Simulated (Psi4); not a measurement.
**[C9H8BiF3NO2]+: levels of theory compared**

We compute a comparison of 6 runs (HF/def2-SVP, UHF-D3(BJ)/def2-SVP, UHF/def2-SVP, BLYP/def2-SVP, PBE0/def2-SVP, SVWN5/def2-SVP) of [C9H8BiF3NO2]+. 

The calculation is run with Psi4 1.11.

4 further runs of the same task are left out: 4 set aside as unsound or not needed.

## Step 1: The system as given

[C9H8BiF3NO2]+: 24 atoms, total charge +1, spin state singlet. Geometry: a GFN2-xTB relaxation, a rough one for these elements and not checked as a minimum.

Some bond lengths: N2–C3 1.342 Å, C3–C4 1.402 Å, Bi1–C5 2.332 Å, C4–C5 1.454 Å, N2–C6 1.325 Å, C5–C6 1.452 Å, Bi1–O11 2.268 Å, O11–C12 1.265 Å, C12–C13 1.485 Å, C12–C14 1.417 Å, C14–C15 1.367 Å, C15–C16 1.546 Å, C16–F17 1.331 Å, C16–F18 1.330 Å, C16–F19 1.331 Å, Bi1–O20 2.202 Å. Some angles: N2–C3–C4 112.1°, C3–N2–C6 108.1°, C3–C4–C5 105.2°, Bi1–C5–C4 79.0°, Bi1–C5–C6 83.2°, C4–C5–C6 103.4°, C5–Bi1–O11 97.5°, C5–Bi1–O20 93.9°, O11–Bi1–O20 81.3°, N2–C6–C5 111.3°.

## Step 2: Energy and gradient at HF/def2-SVP (density fitting, core potential) (run 1)

Contents of c9h8bif3no2.dat:

```
memory 3300 mb

molecule m {
  1 1
  Bi     1.212000     0.455470     1.272350
  N      3.907890     1.054850     0.525190
  C      3.802900    -0.282560     0.545040
  C      2.766430    -0.742540    -0.278960
  C      2.175210     0.456480    -0.851980
  C      2.982180     1.527530    -0.296120
  H      4.493310    -0.870330     1.120970
  H      2.540770    -1.755090    -0.551070
  H      1.563060     0.505310    -1.732020
  H      2.930180     2.571850    -0.541510
  O     -0.677920     1.591040     0.741560
  C     -1.766090     1.170060     0.252590
  C     -2.806280     2.180970    -0.065620
  C     -2.070790    -0.188650    -0.011310
  C     -1.259280    -1.245760     0.293870
  C     -1.752620    -2.677710    -0.016570
  F     -2.041520    -3.322920     1.110710
  F     -2.840010    -2.681920    -0.782610
  F     -0.800270    -3.356830    -0.652700
  O     -0.097930    -1.261630     0.842240
  H     -2.472800     3.176830     0.212850
  H     -3.028870     2.153420    -1.132170
  H     -3.731560     1.940280     0.456930
  H     -3.027990    -0.398140    -0.461660
  symmetry c1
  no_reorient
  no_com
}

set globals {
  basis def2-SVP
  puream true
  e_convergence 1e-09
  d_convergence 1e-08
  scf_type df
}

E, wfn = gradient("scf", return_wfn=True)
oeprop(wfn, "WIBERG_LOWDIN_INDICES", "DIPOLE", "MULLIKEN_CHARGES", title="SCF")
print_variables()
```

Launch:

```
psi4 c9h8bif3no2.dat c9h8bif3no2.out -n 1
```

c9h8bif3no2.out:

```text
[...]
    !!!  WARNING: ECP capability is in beta. Please check occupations closely.  !!!
[...]
  Running in c1 symmetry.
[...]
  Nuclear repulsion = 1389.647380860103112
[...]
  Multiplicity = 1
[...]
  Nalpha       = 67
  Nbeta        = 67
[...]
    Number of basis functions: 276
[...]
   @DF-RHF iter   1: -1060.25487020414289   -1.74287e+00   2.95563e-03 DIIS/ADIIS
[...]
   @DF-RHF iter  14: -1060.60900907721793   -7.09406e-11   8.92257e-09 DIIS
[...]
  @DF-RHF Final Energy: -1060.60900907721793
   => Energetics <=
    Nuclear Repulsion Energy =           1389.6473808601031124
    One-Electron Energy =               -4282.6123290929972427
    Two-Electron Energy =                1832.3559391556761966
    Total Energy =                      -1060.6090090772179337
[...]
  -Total Gradient:
     Atom            X                  Y                   Z
    ------   -----------------  -----------------  -----------------
       1        0.017580382907     0.001610583116    -0.021956664866
       2        0.007764340348    -0.007965109021     0.001081695988
       3        0.000924863086     0.004059683964     0.008955921392
       4       -0.011666000962    -0.011680857281     0.008460058654
       5       -0.023545591473     0.000445999527    -0.004722299315
       6       -0.010473179720     0.012155041930     0.010754046833
       7       -0.000948424135     0.004400152734    -0.003531660055
       8        0.003673311104     0.005736257951    -0.002261351351
       9        0.007686984478    -0.001459009401     0.002362748889
      10        0.003405364754    -0.005986449554    -0.000351808266
      11        0.014570414658     0.019557859749     0.008333133386
      12       -0.015313264917    -0.014071577760    -0.009877627991
[...]
 Multipole Moments:
 ------------------------------------------------------------------------------------
     Multipole            Electronic (a.u.)      Nuclear  (a.u.)        Total (a.u.)
 ------------------------------------------------------------------------------------
 L = 1.  Multiply by 2.5417464519 to convert [e a0] to [Debye]
 Dipole X            :        -17.1565402           18.1116832            0.9551430
 Dipole Y            :        105.8863690         -104.4053653            1.4810036
 Dipole Z            :        -70.1436089           70.8408058            0.6971969
 Magnitude           :                                                    1.8951922
[...]
  Mulliken Charges: (a.u.)
   Center  Symbol    Alpha    Beta     Spin     Total
       1    BI    10.74501 10.74501  0.00000  1.50998
       2     N     3.65401  3.65401  0.00000 -0.30802
       3     C     2.92645  2.92645  0.00000  0.14711
       4     C     3.07569  3.07569  0.00000 -0.15139
       5     C     3.16575  3.16575  0.00000 -0.33150
       6     C     2.93583  2.93583  0.00000  0.12833
       7     H     0.44495  0.44495  0.00000  0.11010
       8     H     0.43567  0.43567  0.00000  0.12866
       9     H     0.43378  0.43378  0.00000  0.13244
      10     H     0.44188  0.44188  0.00000  0.11624
      11     O     4.31930  4.31930  0.00000 -0.63860
[...]
```

Run time: 30 s. Hardware: 1 thread of Intel Xeon 6975P-C (Granite Rapids), shared host; peak memory 1.4 GiB.

## Step 3: The energy at UHF-D3(BJ)/def2-SVP (density fitting, core potential) (run 2)

Contents of calc.in:

```
memory 3300 mb

molecule {
  1 1
  Bi
  N 1 2.861001
  C 2 1.341672 1 73.35533
  C 3 1.401723 2 112.10321 1 55.38931
  C 4 1.45449 3 105.16726 2 -0.43795
  C 2 1.324732 3 108.06938 4 -0.51171
  H 3 1.074167 2 120.2043 6 177.37803
  H 4 1.072485 3 127.91883 7 -6.34718
  H 5 1.073118 6 126.69457 2 -161.01575
  H 6 1.074023 2 121.4953 3 -174.4331
  O 1 2.26783 5 97.51337 9 -27.31915
  C 11 1.265081 1 129.84094 5 83.93417
  C 12 1.484989 11 117.31004 1 -176.3176
  C 12 1.417243 11 125.16454 1 3.86499
  C 14 1.367174 12 124.89645 11 3.80781
  C 15 1.54604 14 118.81092 12 178.0458
  F 16 1.330609 15 110.38242 14 -108.99338
  F 16 1.330132 17 107.99161 15 -123.11052
  F 16 1.331479 18 107.93651 17 116.79034
  O 15 1.284405 14 129.90793 12 -0.81782
  H 13 1.086504 12 110.73483 11 -1.9283
  H 13 1.089878 21 109.67398 12 -121.08995
  H 13 1.089556 21 109.88958 22 -117.20769
  H 14 1.078394 15 118.02619 20 -179.01089
}

set reference uhf
set scf_type df

result, w = energy('hf-d3bj2b/def2-SVP', return_wfn=True)
```

Launch:

```
psi4 calc.in calc.out -n 1
```

calc.out:

```text
[...]
    !!!  WARNING: ECP capability is in beta. Please check occupations closely.  !!!
[...]
  Running in c1 symmetry.
[...]
  Nuclear repulsion = 1389.647378483593457
[...]
  Multiplicity = 1
[...]
  Nalpha       = 67
  Nbeta        = 67
[...]
    Number of basis functions: 276
[...]
   @DF-UHF iter   1: -1060.44387342763412   -1.80247e+00   3.01807e-03 DIIS/ADIIS
[...]
   @DF-UHF iter   9: -1060.81143242769849   -4.31091e-07   8.51653e-07 DIIS
[...]
   @S^2 Observed:                0.000000000E+00
[...]
    Orbital Energies [Eh]
    ---------------------
    Alpha Occupied:
       1A    -26.455600     2A    -26.452356     3A    -26.450698
       4A    -20.744047     5A    -20.741643     6A    -15.732100
       7A    -11.641424     8A    -11.524154     9A    -11.518523
      10A    -11.461376    11A    -11.447360    12A    -11.445514
      13A    -11.432869    14A    -11.382873    15A    -11.377525
      16A     -6.939821    17A     -4.519602    18A     -4.518061
      19A     -4.514881    20A     -1.837715    21A     -1.736118
      22A     -1.733069    23A     -1.593203    24A     -1.588095
      25A     -1.577172    26A     -1.571864    27A     -1.568452
      28A     -1.553864    29A     -1.529786    30A     -1.464557
      31A     -1.239368    32A     -1.224829    33A     -1.164695
      34A     -1.158139    35A     -1.107614    36A     -1.021559
[...]
  @DF-UHF Final Energy: -1060.81143242769849
   => Energetics <=
    Nuclear Repulsion Energy =           1389.6473784835934566
    One-Electron Energy =               -4282.6124741606590760
    Two-Electron Energy =                1832.3560867636492731
    Total Energy =                      -1060.8114324276984917
  UHF NO Occupations:
  HONO-2 :   65  A 2.0000000
  HONO-1 :   66  A 2.0000000
[...]
 Multipole Moments:
 ------------------------------------------------------------------------------------
     Multipole            Electronic (a.u.)      Nuclear  (a.u.)        Total (a.u.)
 ------------------------------------------------------------------------------------
 L = 1.  Multiply by 2.5417464519 to convert [e a0] to [Debye]
 Dipole X            :       -123.1520673          123.6970962            0.5450289
 Dipole Y            :         57.4701418          -55.8333508            1.6367910
 Dipole Z            :         91.8624774          -91.3380909            0.5243865
 Magnitude           :                                                    1.8030870
[...]
```

Wall time 20 s (1 thread of Intel Xeon 6975P-C (Granite Rapids), shared host); peak memory 1.3 GiB.

Run 3 isn't shown in full; the table further down has it.

## Step 4: Energy and gradient at BLYP/def2-SVP (density fitting, core potential) (run 4)

Contents of run.py:

```python
import psi4

psi4.set_memory(3300000000)
psi4.set_num_threads(1)
psi4.core.set_output_file('psi4.out', False)

m = psi4.geometry("""
1 1
Bi     1.212000     0.455470     1.272350
N      3.907890     1.054850     0.525190
C      3.802900    -0.282560     0.545040
C      2.766430    -0.742540    -0.278960
C      2.175210     0.456480    -0.851980
C      2.982180     1.527530    -0.296120
H      4.493310    -0.870330     1.120970
H      2.540770    -1.755090    -0.551070
H      1.563060     0.505310    -1.732020
H      2.930180     2.571850    -0.541510
O     -0.677920     1.591040     0.741560
C     -1.766090     1.170060     0.252590
C     -2.806280     2.180970    -0.065620
C     -2.070790    -0.188650    -0.011310
C     -1.259280    -1.245760     0.293870
C     -1.752620    -2.677710    -0.016570
F     -2.041520    -3.322920     1.110710
F     -2.840010    -2.681920    -0.782610
F     -0.800270    -3.356830    -0.652700
O     -0.097930    -1.261630     0.842240
H     -2.472800     3.176830     0.212850
H     -3.028870     2.153420    -1.132170
H     -3.731560     1.940280     0.456930
H     -3.027990    -0.398140    -0.461660
symmetry c1
""")

psi4.set_options({
    'basis': 'def2-SVP',
    'puream': True,
    'e_convergence': 1e-09,
    'd_convergence': 1e-08,
    'scf_type': 'df',
    'dft_radial_points': 99,
    'dft_spherical_points': 590,
})

energy_value, wavefunction = psi4.gradient("blyp", return_wfn=True)
psi4.oeprop(wavefunction, "MAYER_INDICES", "DIPOLE", "MULLIKEN_CHARGES")
print('gradient / Eh bohr^-1')
print(energy_value.np.round(6))
print(f'energy = {wavefunction.energy():.10f} Eh')
```

Launch:

```
python run.py
```

psi4.out (excerpt; [...] marks lines left out):

```text
[...]
    !!!  WARNING: ECP capability is in beta. Please check occupations closely.  !!!
[...]
  Running in c1 symmetry.
[...]
  Nuclear repulsion = 1389.647380860103340
[...]
  Multiplicity = 1
[...]
  Nalpha       = 67
  Nbeta        = 67
[...]
    Number of basis functions: 276
[...]
   @DF-RKS iter   1: -1065.01155952046565   -1.86576e-01   5.02408e-03 ADIIS/DIIS
[...]
   @DF-RKS iter  18: -1066.01253458797896   -4.54747e-12   5.71485e-09 DIIS
[...]
  @DF-RKS Final Energy: -1066.01253458797896
   => Energetics <=
    Nuclear Repulsion Energy =           1389.6473808601033397
    One-Electron Energy =               -4285.5747113462721245
    Two-Electron Energy =                1953.9751193456422698
    DFT Exchange-Correlation Energy =    -124.0603234474521344
    Empirical Dispersion Energy =           0.0000000000000000
    VV10 Nonlocal Energy =                  0.0000000000000000
    Total Energy =                      -1066.0125345879789620
[...]
  -Total Gradient:
     Atom            X                  Y                   Z
    ------   -----------------  -----------------  -----------------
       1        0.014135823485    -0.007050293744    -0.033130101754
       2       -0.025920773729    -0.021227820860    -0.021466084248
       3       -0.006835528811     0.013173248565     0.000637245306
       4       -0.002192483999    -0.000977088263     0.016163565449
       5       -0.020238709168     0.002779150081     0.009825513061
       6        0.007405562336    -0.001038873304     0.020061927305
       7       -0.009611813737     0.011479051565    -0.010432258233
       8        0.006589532582     0.016724730340     0.001372877420
       9        0.014751868675    -0.001147097323     0.011613641142
      10        0.003819909435    -0.018379301389     0.003085875326
      11       -0.022727005853    -0.014103162691    -0.012339439984
      12        0.021375165402     0.007920229256     0.008688064402
[...]
```

The script printed:

```text
gradient / Eh bohr^-1
[[ 1.4136e-02 -7.0500e-03 -3.3130e-02]
 [-2.5921e-02 -2.1228e-02 -2.1466e-02]
 [-6.8360e-03  1.3173e-02  6.3700e-04]
 [-2.1920e-03 -9.7700e-04  1.6164e-02]
 [-2.0239e-02  2.7790e-03  9.8260e-03]
 [ 7.4060e-03 -1.0390e-03  2.0062e-02]
 [-9.6120e-03  1.1479e-02 -1.0432e-02]
 [ 6.5900e-03  1.6725e-02  1.3730e-03]
 [ 1.4752e-02 -1.1470e-03  1.1614e-02]
 [ 3.8200e-03 -1.8379e-02  3.0860e-03]
 [-2.2727e-02 -1.4103e-02 -1.2339e-02]
 [ 2.1375e-02  7.9200e-03  8.6880e-03]
 [-2.3760e-03 -5.4450e-03 -1.6380e-03]
 [ 1.1080e-03 -1.0965e-02  8.6000e-04]
 [ 8.4980e-03  2.0680e-02  4.2100e-03]
 [-1.5900e-04 -7.3400e-04 -4.5700e-04]
 [ 2.5120e-03  5.9280e-03 -1.9864e-02]
 [ 1.7670e-02 -4.4940e-03  1.2249e-02]
 [-1.7793e-02  7.3780e-03  9.8890e-03]
 [-1.2487e-02  5.0880e-03 -9.0100e-03]
 [-2.6940e-03 -1.1314e-02 -2.6540e-03]
 [ 3.5120e-03 -9.4000e-05  1.2984e-02]
 [ 1.1497e-02  2.4740e-03 -5.8340e-03]
 [ 1.0151e-02  3.3500e-03  5.1670e-03]]
energy = -1066.0125345880 Eh
```

Run time: 2.5 min. Hardware: 1 thread of Intel Xeon 6975P-C (Granite Rapids), shared host; peak memory 2.6 GiB.

Run 5 isn't shown in full; the table further down has it.

## Step 5: Energy and forces at SVWN5/def2-SVP (density fitting, core potential) (run 6)

Contents of job.py:

```python
import psi4

psi4.set_memory(3300000000)
psi4.set_num_threads(1)
psi4.set_output_file('output.dat', False)

mol = psi4.geometry("""
1 1
Bi     2.29034806     0.86071356     2.40439303
N      7.38484183     1.99337760     0.99246526
C      7.18643948    -0.53396101     1.02997633
C      5.22779504    -1.40319724    -0.52715800
C      4.11055116     0.86262218    -1.61000886
C      5.63550345     2.88661335    -0.55958570
H      8.49112529    -1.64468534     2.11832629
H      4.80135945    -3.31663942    -1.04137138
H      2.95375532     0.95489751    -3.27304344
H      5.53723770     4.86009213    -1.02330559
O     -1.28108313     3.00662985     1.40134530
C     -3.33742641     2.21109295     0.47732592
C     -5.30310063     4.12143599    -0.12400383
C     -3.91322596    -0.35649683    -0.02137280
C     -2.37969431    -2.35414522     0.55533382
C     -3.31197180    -5.06013854    -0.03131276
F     -3.85791368    -6.27940873     2.09893770
F     -5.36684109    -5.06809429    -1.47891856
F     -1.51229113    -6.34348935    -1.23342424
O     -0.18506088    -2.38413517     1.59160293
H     -4.67291476     6.00333864     0.40222821
H     -5.72373477     4.06937403    -2.13949123
H     -7.05162642     3.66659781     0.86347256
H     -5.72207181    -0.75237556    -0.87241096
units au
symmetry c1
no_reorient
no_com
""")

psi4.set_options({
    'basis': 'def2-SVP',
    'puream': True,
    'e_convergence': 1e-09,
    'd_convergence': 1e-08,
    'scf_type': 'df',
    'dft_radial_points': 99,
    'dft_spherical_points': 590,
})

e, wfn = psi4.gradient("scf", dft_functional={"name": "SVWN5", "x_functionals": {"LDA_X": {}}, "c_functionals": {"LDA_C_VWN": {}}}, molecule=mol, return_wfn=True)
psi4.oeprop(wfn, "MULLIKEN_CHARGES", "LOWDIN_CHARGES", "MAYER_INDICES")
print('gradient / Eh bohr^-1')
print(e.np.round(6))
print(f'energy = {wfn.energy():.10f} Eh')
for k, v in sorted(psi4.core.scalar_variables().items()):
    print(f'{k:45s} {v:18.10f}')
```

Launch:

```
python job.py
```

output.dat (excerpt; [...] marks lines left out):

```text
[...]
    !!!  WARNING: ECP capability is in beta. Please check occupations closely.  !!!
[...]
  Running in c1 symmetry.
[...]
  Nuclear repulsion = 1389.647381904364465
[...]
  Multiplicity = 1
[...]
  Nalpha       = 67
  Nbeta        = 67
[...]
    Number of basis functions: 276
[...]
   @DF-RKS iter   1: -1058.52664664237682   -8.43610e-02   4.86111e-03 DIIS/ADIIS
[...]
   @DF-RKS iter  17: -1059.48067336015697   -2.77396e-11   8.48237e-09 DIIS
[...]
  @DF-RKS Final Energy: -1059.48067336015697
   => Energetics <=
    Nuclear Repulsion Energy =           1389.6473819043644653
    One-Electron Energy =               -4284.7218262846990910
    Two-Electron Energy =                1952.8243729266650917
    DFT Exchange-Correlation Energy =    -117.2306019064873510
    Empirical Dispersion Energy =           0.0000000000000000
    VV10 Nonlocal Energy =                  0.0000000000000000
    Total Energy =                      -1059.4806733601569704
[...]
 Multipole Moments:
[...]
  -Total Gradient:
     Atom            X                  Y                   Z
    ------   -----------------  -----------------  -----------------
       1        0.014482589730    -0.001582487702    -0.009773914281
       2       -0.010476658565    -0.009186000455    -0.012244332440
       3        0.006341970088    -0.003298033901     0.007777151134
       4       -0.000953767082    -0.020926857362     0.008688545683
       5       -0.029150974323     0.004335801905    -0.009681821266
       6        0.006853750060     0.019105689914     0.009587235831
       7       -0.011902004267     0.013196026433    -0.012186010475
       8        0.007605998562     0.020344464762     0.002277905453
       9        0.016930727555    -0.001289789938     0.014556034594
      10        0.003874699017    -0.021792313366     0.003776386943
      11       -0.013686279696    -0.002272998236    -0.006486105972
      12        0.016395359268     0.003970845708     0.006395758918
[...]
```

On the terminal:

```text
gradient / Eh bohr^-1
[[ 0.014483 -0.001582 -0.009774]
 [-0.010477 -0.009186 -0.012244]
 [ 0.006342 -0.003298  0.007777]
 [-0.000954 -0.020927  0.008689]
 [-0.029151  0.004336 -0.009682]
 [ 0.006854  0.019106  0.009587]
 [-0.011902  0.013196 -0.012186]
 [ 0.007606  0.020344  0.002278]
 [ 0.016931 -0.00129   0.014556]
 [ 0.003875 -0.021792  0.003776]
 [-0.013686 -0.002273 -0.006486]
 [ 0.016395  0.003971  0.006396]
 [-0.015849  0.007774 -0.005764]
 [-0.011828 -0.012767 -0.005211]
 [ 0.000242  0.020398  0.000563]
 [ 0.002562  0.009393  0.001135]
 [-0.00365  -0.007105  0.002677]
 [-0.003477 -0.006602 -0.003055]
 [ 0.000553 -0.006794 -0.003449]
 [-0.000988 -0.001575 -0.00114 ]
 [-0.004098 -0.01263  -0.003433]
 [ 0.003585  0.000609  0.014499]
 [ 0.012676  0.003519 -0.006656]
 [ 0.01395   0.005167  0.007123]]
energy = -1059.4806733602 Eh
CURRENT ENERGY                                  -1059.4806733602
CURRENT REFERENCE ENERGY                        -1059.4806733602
DD SOLVATION ENERGY                                 0.0000000000
DFT FUNCTIONAL TOTAL ENERGY                     -1059.4806733602
DFT TOTAL ENERGY                                -1059.4806733602
DFT VV10 ENERGY                                     0.0000000000
DFT XC ENERGY                                    -117.2306019065
GRID ELECTRONS ALPHA                               66.9999963824
GRID ELECTRONS BETA                                66.9999963824
GRID ELECTRONS TOTAL                              133.9999927648
NUCLEAR REPULSION ENERGY                         1389.6473819044
ONE-ELECTRON ENERGY                             -4284.7218262847
PCM POLARIZATION ENERGY                             0.0000000000
PE ENERGY                                           0.0000000000
SCF ITERATION ENERGY                            -1059.4806733602
SCF ITERATIONS                                     17.0000000000
SCF TOTAL ENERGY                                -1059.4806733602
TWO-ELECTRON ENERGY                              1952.8243729267
XC GRID RADIAL POINTS                              99.0000000000
XC GRID SPHERICAL POINTS                          590.0000000000
XC GRID TOTAL POINTS                          1285797.0000000000
```

Wall time 80 s (1 thread of Intel Xeon 6975P-C (Granite Rapids), shared host); peak memory 2.6 GiB.

## Step 6: All runs side by side

```
run                                                  level      task  symmetry   energy (Eh)  HOMO energy (eV)  LUMO energy (eV)  HOMO–LUMO gap (eV)  wall time
  1          HF/def2-SVP (density fitting, core potential)  gradient        c1  -1060.609009            -14.09             -2.99               11.10       30 s
  2  UHF-D3(BJ)/def2-SVP (density fitting, core potential)    energy      auto  -1060.811432            -14.09             -2.99               11.10       20 s
  3         UHF/def2-SVP (density fitting, core potential)    energy      auto  -1060.609009            -14.09             -2.99               11.10       20 s
  4        BLYP/def2-SVP (density fitting, core potential)  gradient        c1  -1066.012535            -10.22             -6.83                3.39    2.5 min
  5        PBE0/def2-SVP (density fitting, core potential)  gradient        c1  -1065.352699            -11.61             -6.27                5.34    2.3 min
  6       SVWN5/def2-SVP (density fitting, core potential)  gradient        c1  -1059.480673            -10.51             -7.29                3.22       80 s
```

## Step 7: Summary of results

| quantity | value |
| --- | --- |
| run 6: total energy | -1059.48067 Eh |
| run 6: HOMO energy | -10.51 eV |
| run 6: LUMO energy | -7.29 eV |
| run 6: HOMO–LUMO gap | 3.22 eV |
| run 6: largest force on an atom | 1.595 eV/Å |

**Reading.** The HOMO–LUMO gap runs from 3.22 eV (SVWN5/def2-SVP) to 11.10 eV (HF/def2-SVP). Exact exchange widens orbital gaps. Totals of different functionals can't be ranked against each other. All runs together took 7.3 min, the longest 2.5 min.
